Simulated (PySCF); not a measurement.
# FH₈PSi₃: core binding energies at several levels of theory, part 3 of 4

PySCF 2.14.0. Atoms count from 0. Earlier steps stand in the parts before.

### 7 Core holes by ΔSCF: HF, X2C

What the job is given:

```
{"job": {"kind": "xps", "xc": "HF"}, "charge": 0, "multiplicity": 1}
F      0.263785    -0.308416    -2.316360
Si    -0.082596     0.028671    -0.748100
Si     1.923138     0.412330     0.403150
Si    -1.283098    -1.760456     0.185084
P     -1.434010     1.850928    -0.705495
H      2.631614     1.595497    -0.174132
H      1.564686     0.707725     1.825883
H      2.830388    -0.775421     0.367588
H     -2.578883    -1.966994    -0.529232
H     -1.560648    -1.420164     1.615944
H     -0.478203    -3.018634     0.133065
H     -1.423302     1.840924     0.726621
H     -0.365360     2.798087    -0.793463
```

Method: delta-SCF UKS HF, pcX-2 on the ionised atom, pcseg-1 elsewhere, spin-free X2C.

The log of the run:

```text
ground state, core basis on atom 0 (F), 157 functions
  cycle   1  E = -1314.00797586  |g| = 5.74e-01
  cycle   2  E = -1314.08857535  |g| = 3.67e-01
  cycle   3  E = -1314.11052733  |g| = 6.24e-02
  cycle   4  E = -1314.11255756  |g| = 1.42e-02
  cycle   5  E = -1314.11269021  |g| = 3.21e-03
  cycle   6  E = -1314.11269765  |g| = 8.07e-04
  cycle   7  E = -1314.11269821  |g| = 2.09e-04
  E(ground) = -1314.11269821 Eh
hole in F 1s of atom 0
  cycle   1  E = -1287.80985385  |g| = 2.56e+00
  cycle   2  E = -1288.49388693  |g| = 1.17e+00
  cycle   3  E = -1288.71691764  |g| = 7.68e-02
  cycle   4  E = -1288.71845953  |g| = 1.64e-02
  cycle   5  E = -1288.71865432  |g| = 6.08e-03
  cycle   6  E = -1288.71868377  |g| = 1.39e-03
  cycle   7  E = -1288.71868568  |g| = 4.79e-04
  E(ion) = -1288.71868568 Eh   <S^2> = 0.7609   hole on atom = 1.000   binding energy = 691.006 eV
ground state, core basis on atom 1 (Si), 168 functions
  cycle   1  E = -1314.13121700  |g| = 9.44e-02
  cycle   2  E = -1314.13175916  |g| = 4.17e-02
  cycle   3  E = -1314.13200511  |g| = 1.03e-02
  cycle   4  E = -1314.13202327  |g| = 7.66e-04
  cycle   5  E = -1314.13202368  |g| = 2.44e-04
  E(ground) = -1314.13202368 Eh
hole in Si 1s of atom 1
  cycle   1  E = -1245.14046005  |g| = 4.32e+00
  cycle   2  E = -1246.06206579  |g| = 1.07e+00
  cycle   3  E = -1246.20812529  |g| = 1.55e-01
  cycle   4  E = -1246.21735674  |g| = 5.64e-02
  cycle   5  E = -1246.21860742  |g| = 1.10e-02
  cycle   6  E = -1246.21869807  |g| = 3.71e-03
  cycle   7  E = -1246.21872568  |g| = 1.68e-03
  cycle   8  E = -1246.21873481  |g| = 8.45e-04
  cycle   9  E = -1246.21873801  |g| = 3.56e-04
  E(ion) = -1246.21873801 Eh   <S^2> = 0.7553   hole on atom = 1.000   binding energy = 1848.015 eV
hole in Si 2p of atom 1
  cycle   1  E = -1309.85578599  |g| = 1.21e+00
  cycle   2  E = -1310.13582586  |g| = 4.68e-01
  cycle   3  E = -1310.19731807  |g| = 6.43e-02
  cycle   4  E = -1310.19923954  |g| = 2.75e-02
  cycle   5  E = -1310.19963876  |g| = 8.24e-03
  cycle   6  E = -1310.19971718  |g| = 3.89e-03
  cycle   7  E = -1310.19974979  |g| = 1.81e-03
  cycle   8  E = -1310.19975925  |g| = 6.59e-04
  cycle   9  E = -1310.19976074  |g| = 3.04e-04
  E(ion) = -1310.19976074 Eh   <S^2> = 0.7578   hole on atom = 1.002   binding energy = 107.002 eV
  2p3/2 = 106.787 eV   2p1/2 = 107.381 eV
ground state, core basis on atom 2 (Si), 168 functions
  cycle   1  E = -1314.12156786  |g| = 7.19e-02
  cycle   2  E = -1314.12173131  |g| = 6.12e-03
  cycle   3  E = -1314.12174036  |g| = 1.83e-03
  cycle   4  E = -1314.12174148  |g| = 8.51e-04
  cycle   5  E = -1314.12174174  |g| = 2.49e-04
  E(ground) = -1314.12174174 Eh
hole in Si 1s of atom 2
  cycle   1  E = -1245.17142424  |g| = 4.32e+00
  cycle   2  E = -1246.13046604  |g| = 1.02e+00
  cycle   3  E = -1246.23415139  |g| = 8.27e-02
  cycle   4  E = -1246.23615115  |g| = 1.83e-02
  cycle   5  E = -1246.23633361  |g| = 7.06e-03
  cycle   6  E = -1246.23637966  |g| = 3.22e-03
  cycle   7  E = -1246.23639793  |g| = 1.72e-03
  cycle   8  E = -1246.23640692  |g| = 8.26e-04
  cycle   9  E = -1246.23640935  |g| = 3.12e-04
  E(ion) = -1246.23640935 Eh   <S^2> = 0.7553   hole on atom = 1.000   binding energy = 1847.254 eV
hole in Si 2p of atom 2
  cycle   1  E = -1309.88197275  |g| = 1.20e+00
  cycle   2  E = -1310.18197692  |g| = 4.02e-01
  cycle   3  E = -1310.21275354  |g| = 3.11e-02
  cycle   4  E = -1310.21345160  |g| = 1.44e-02
  cycle   5  E = -1310.21362643  |g| = 6.92e-03
  cycle   6  E = -1310.21370690  |g| = 3.58e-03
  cycle   7  E = -1310.21373765  |g| = 1.70e-03
  cycle   8  E = -1310.21374711  |g| = 7.05e-04
  cycle   9  E = -1310.21374866  |g| = 2.66e-04
  E(ion) = -1310.21374866 Eh   <S^2> = 0.7635   hole on atom = 1.002   binding energy = 106.342 eV
  2p3/2 = 106.141 eV   2p1/2 = 106.735 eV
ground state, core basis on atom 4 (P), 168 functions
  cycle   1  E = -1314.15214963  |g| = 8.39e-02
  cycle   2  E = -1314.15232288  |g| = 6.80e-03
  cycle   3  E = -1314.15233246  |g| = 1.64e-03
  cycle   4  E = -1314.15233366  |g| = 5.95e-04
  cycle   5  E = -1314.15233392  |g| = 1.76e-04
  E(ground) = -1314.15233392 Eh
hole in P 1s of atom 4
  cycle   1  E = -1233.98144300  |g| = 4.68e+00
  cycle   2  E = -1234.97710505  |g| = 1.08e+00
  cycle   3  E = -1235.10311246  |g| = 1.08e-01
  cycle   4  E = -1235.10652898  |g| = 2.03e-02
  cycle   5  E = -1235.10673537  |g| = 6.29e-03
  cycle   6  E = -1235.10677473  |g| = 3.40e-03
  cycle   7  E = -1235.10679203  |g| = 1.81e-03
  cycle   8  E = -1235.10680228  |g| = 8.78e-04
  cycle   9  E = -1235.10680512  |g| = 3.36e-04
  E(ion) = -1235.10680512 Eh   <S^2> = 0.7551   hole on atom = 1.000   binding energy = 2150.938 eV
hole in P 2p of atom 4
  cycle   1  E = -1308.76622681  |g| = 1.34e+00
  cycle   2  E = -1309.10084245  |g| = 4.77e-01
  cycle   3  E = -1309.14648626  |g| = 3.00e-02
  cycle   4  E = -1309.14713488  |g| = 1.27e-02
  cycle   5  E = -1309.14727142  |g| = 6.31e-03
  cycle   6  E = -1309.14732693  |g| = 3.38e-03
  cycle   7  E = -1309.14735134  |g| = 2.50e-03
  cycle   8  E = -1309.14734945  |g| = 1.52e-03
  cycle   9  E = -1309.14735203  |g| = 6.34e-04
  cycle  10  E = -1309.14735340  |g| = 2.15e-04
  E(ion) = -1309.14735340 Eh   <S^2> = 0.7608   hole on atom = 1.002   binding energy = 136.192 eV
  2p3/2 = 135.919 eV   2p1/2 = 136.771 eV
```

It took 42 s on 1 thread of Arm Neoverse V1, shared host; peak memory 0.72 GiB.

The holes in one table. −ε is the ground-state orbital energy:

```tsv
hole	stands for	environment	ΔSCF (eV; 2p as the shell's mean)	−ε (eV)	⟨S²⟩
F1s on F0	F0	fluorine bonded to Si	691.01	715.7	0.761
Si1s on Si1	Si1	silicon bonded to F, P, 2 Si	1848.01	1877.3	0.755
Si2p on Si1	Si1	silicon bonded to F, P, 2 Si	106.99	116.3	0.758
Si1s on Si2	Si2, Si3	silicon bonded to Si, 3 H	1847.25	1876.2	0.755
Si2p on Si2	Si2, Si3	silicon bonded to Si, 3 H	106.34	115.4	0.763
P1s on P4	P4	phosphorus bonded to Si, 2 H	2150.94	2181.6	0.755
P2p on P4	P4	phosphorus bonded to Si, 2 H	136.20	146.6	0.761
```

Each hole run stands for the others of its class of like atoms.

With the spin-orbit splitting: Si1 2p3/2 106.79, 2p1/2 107.38 eV; Si2 2p3/2 106.14, 2p1/2 106.74 eV; P4 2p3/2 135.92, 2p1/2 136.77 eV. The table gives each 2p level as the mean over the whole 2p shell (two parts 2p3/2, one part 2p1/2), which differs a little from the single hole in the log.

### 8 Core holes by ΔSCF: SCAN, X2C

The job, as its differences from that of step 7:

```diff
@@ -1,2 +1,2 @@
-{"job": {"kind": "xps", "xc": "HF"}, "charge": 0, "multiplicity": 1}
+{"job": {"kind": "xps", "basis": "pcX-1"}, "charge": 0, "multiplicity": 1}
 F      0.263785    -0.308416    -2.316360
```

Method: delta-SCF UKS SCAN, pcX-1 on the ionised atom, pcseg-1 elsewhere, spin-free X2C.

The log of the run:

```text
ground state, core basis on atom 0 (F), 136 functions
  cycle   1  E = -1316.85984924  |g| = 6.33e-01
  cycle   2  E = -1316.63713813  |g| = 1.35e+00
  cycle   3  E = -1316.92223791  |g| = 8.25e-02
  cycle   4  E = -1316.92355383  |g| = 4.86e-02
  cycle   5  E = -1316.92428197  |g| = 1.30e-02
  cycle   6  E = -1316.92433260  |g| = 4.04e-03
  cycle   7  E = -1316.92434007  |g| = 6.27e-04
  cycle   8  E = -1316.92434029  |g| = 2.48e-04
  E(ground) = -1317.03700942 Eh
hole in F 1s of atom 0
  cycle   1  E = -1290.59069386  |g| = 2.58e+00
  cycle   2  E = -1290.41832199  |g| = 2.13e+00
  cycle   3  E = -1291.40763754  |g| = 3.67e-01
  cycle   4  E = -1291.43495672  |g| = 2.48e-01
  cycle   5  E = -1291.48636588  |g| = 3.95e-02
  cycle   6  E = -1291.48733071  |g| = 1.63e-02
  cycle   7  E = -1291.48756146  |g| = 2.50e-03
  cycle   8  E = -1291.48756498  |g| = 1.15e-03
  cycle   9  E = -1291.48756721  |g| = 2.58e-04
  E(ion) = -1291.60518801 Eh   <S^2> = 0.7562   hole on atom = 1.000   binding energy = 692.035 eV
ground state, core basis on atom 1 (Si), 148 functions
  cycle   1  E = -1317.02195224  |g| = 1.81e-01
  cycle   2  E = -1317.02202573  |g| = 2.98e-02
  cycle   3  E = -1317.02198690  |g| = 2.60e-02
  cycle   4  E = -1317.02206214  |g| = 1.13e-02
  cycle   5  E = -1317.02208084  |g| = 5.05e-04
  cycle   6  E = -1317.02208361  |g| = 1.46e-04
  E(ground) = -1317.09018963 Eh
hole in Si 1s of atom 1
  cycle   1  E = -1248.04755906  |g| = 4.35e+00
  cycle   2  E = -1247.43458229  |g| = 2.40e+00
  cycle   3  E = -1248.01613389  |g| = 1.18e+00
  cycle   4  E = -1249.02992217  |g| = 3.79e-01
  cycle   5  E = -1249.11846640  |g| = 1.65e-01
  cycle   6  E = -1249.12716240  |g| = 9.09e-02
  cycle   7  E = -1249.12999102  |g| = 1.99e-02
  cycle   8  E = -1249.13029684  |g| = 5.28e-03
  cycle   9  E = -1249.13031565  |g| = 1.59e-03
  cycle  10  E = -1249.13031718  |g| = 3.39e-04
  E(ion) = -1249.20799384 Eh   <S^2> = 0.7526   hole on atom = 1.000   binding energy = 1847.169 eV
hole in Si 2p of atom 1
  cycle   1  E = -1312.70595566  |g| = 1.24e+00
  cycle   2  E = -1312.08503016  |g| = 1.42e+00
  cycle   3  E = -1312.91704667  |g| = 4.13e-01
  cycle   4  E = -1313.03931837  |g| = 1.27e-01
  cycle   5  E = -1313.04815275  |g| = 6.26e-02
  cycle   6  E = -1313.05034220  |g| = 1.63e-02
  cycle   7  E = -1313.05042394  |g| = 6.98e-03
  cycle   8  E = -1313.05045610  |g| = 1.59e-03
  cycle   9  E = -1313.05045577  |g| = 2.83e-04
  E(ion) = -1313.13043892 Eh   <S^2> = 0.7514   hole on atom = 1.002   binding energy = 107.750 eV
  2p3/2 = 107.480 eV   2p1/2 = 108.105 eV
ground state, core basis on atom 2 (Si), 148 functions
  cycle   1  E = -1317.02145492  |g| = 1.83e-01
  cycle   2  E = -1317.02092202  |g| = 7.00e-02
  cycle   3  E = -1317.02050171  |g| = 8.53e-02
  cycle   4  E = -1317.02204633  |g| = 1.14e-02
  cycle   5  E = -1317.02206993  |g| = 3.87e-03
  cycle   6  E = -1317.02207532  |g| = 3.57e-04
  E(ground) = -1317.09057793 Eh
hole in Si 1s of atom 2
  cycle   1  E = -1248.08918153  |g| = 4.35e+00
  cycle   2  E = -1247.86839902  |g| = 2.19e+00
  cycle   3  E = -1248.45805119  |g| = 9.37e-01
  cycle   4  E = -1249.06794069  |g| = 3.66e-01
  cycle   5  E = -1249.14712666  |g| = 1.75e-01
  cycle   6  E = -1249.16036234  |g| = 6.05e-02
  cycle   7  E = -1249.16157739  |g| = 2.62e-02
  cycle   8  E = -1249.16197277  |g| = 4.41e-03
  cycle   9  E = -1249.16198604  |g| = 1.87e-03
  cycle  10  E = -1249.16198971  |g| = 2.48e-04
  E(ion) = -1249.23900157 Eh   <S^2> = 0.7523   hole on atom = 1.000   binding energy = 1846.335 eV
hole in Si 2p of atom 2
  cycle   1  E = -1312.74443868  |g| = 1.23e+00
  cycle   2  E = -1312.37138275  |g| = 1.20e+00
  cycle   3  E = -1312.96449348  |g| = 3.72e-01
  cycle   4  E = -1313.06890702  |g| = 1.32e-01
  cycle   5  E = -1313.07741747  |g| = 6.51e-02
  cycle   6  E = -1313.07933887  |g| = 2.11e-02
  cycle   7  E = -1313.07952568  |g| = 5.38e-03
  cycle   8  E = -1313.07954253  |g| = 1.87e-03
  cycle   9  E = -1313.07954669  |g| = 3.80e-04
  E(ion) = -1313.15980514 Eh   <S^2> = 0.7520   hole on atom = 1.002   binding energy = 106.962 eV
  2p3/2 = 106.753 eV   2p1/2 = 107.373 eV
ground state, core basis on atom 4 (P), 148 functions
  cycle   1  E = -1317.04008144  |g| = 2.15e-01
  cycle   2  E = -1317.03972553  |g| = 5.33e-02
  cycle   3  E = -1317.03931872  |g| = 6.56e-02
  cycle   4  E = -1317.04086975  |g| = 5.09e-03
  cycle   5  E = -1317.04087884  |g| = 1.75e-03
  cycle   6  E = -1317.04088296  |g| = 3.67e-04
  E(ground) = -1317.12088718 Eh
hole in P 1s of atom 4
  cycle   1  E = -1236.87266443  |g| = 4.71e+00
  cycle   2  E = -1235.90441087  |g| = 2.37e+00
  cycle   3  E = -1233.98962045  |g| = 1.84e+00
  cycle   4  E = -1237.98205763  |g| = 2.61e-01
  cycle   5  E = -1238.01098033  |g| = 1.64e-01
  cycle   6  E = -1238.02752707  |g| = 5.83e-02
  cycle   7  E = -1238.02898351  |g| = 2.48e-02
  cycle   8  E = -1238.02924218  |g| = 7.63e-03
  cycle   9  E = -1238.02927469  |g| = 1.89e-03
  cycle  10  E = -1238.02927751  |g| = 3.77e-04
  E(ion) = -1238.11090658 Eh   <S^2> = 0.7519   hole on atom = 1.000   binding energy = 2149.971 eV
hole in P 2p of atom 4
  cycle   1  E = -1311.60761975  |g| = 1.38e+00
  cycle   2  E = -1311.06762103  |g| = 1.38e+00
  cycle   3  E = -1311.87131714  |g| = 4.17e-01
  cycle   4  E = -1311.99210742  |g| = 1.66e-01
  cycle   5  E = -1311.99892293  |g| = 1.09e-01
  cycle   6  E = -1312.00378793  |g| = 2.14e-02
  cycle   7  E = -1312.00399579  |g| = 7.98e-03
  cycle   8  E = -1312.00404387  |g| = 2.51e-03
  cycle   9  E = -1312.00404956  |g| = 8.58e-04
  cycle  10  E = -1312.00404970  |g| = 3.29e-04
  E(ion) = -1312.09483797 Eh   <S^2> = 0.7534   hole on atom = 1.002   binding energy = 136.766 eV
  2p3/2 = 136.535 eV   2p1/2 = 137.422 eV
```

It took 39 s on 1 thread of Arm Neoverse V1, shared host; peak memory 0.63 GiB.

The holes in one table. −ε is the ground-state orbital energy:

```tsv
hole	stands for	environment	ΔSCF (eV; 2p as the shell's mean)	−ε (eV)	⟨S²⟩
F1s on F0	F0	fluorine bonded to Si	692.04	666.0	0.756
Si1s on Si1	Si1	silicon bonded to F, P, 2 Si	1847.17	1794.7	0.753
Si2p on Si1	Si1	silicon bonded to F, P, 2 Si	107.69	97.5	0.751
Si1s on Si2	Si2, Si3	silicon bonded to Si, 3 H	1846.34	1793.6	0.752
Si2p on Si2	Si2, Si3	silicon bonded to Si, 3 H	106.96	96.5	0.752
P1s on P4	P4	phosphorus bonded to Si, 2 H	2149.97	2093.0	0.752
P2p on P4	P4	phosphorus bonded to Si, 2 H	136.83	126.0	0.753
```

Each hole run stands for the others of its class of like atoms.

With the spin-orbit splitting: Si1 2p3/2 107.48, 2p1/2 108.10 eV; Si2 2p3/2 106.75, 2p1/2 107.37 eV; P4 2p3/2 136.54, 2p1/2 137.42 eV. The table gives each 2p level as the mean over the whole 2p shell (two parts 2p3/2, one part 2p1/2), which differs a little from the single hole in the log.

[end of part 3 of 4]
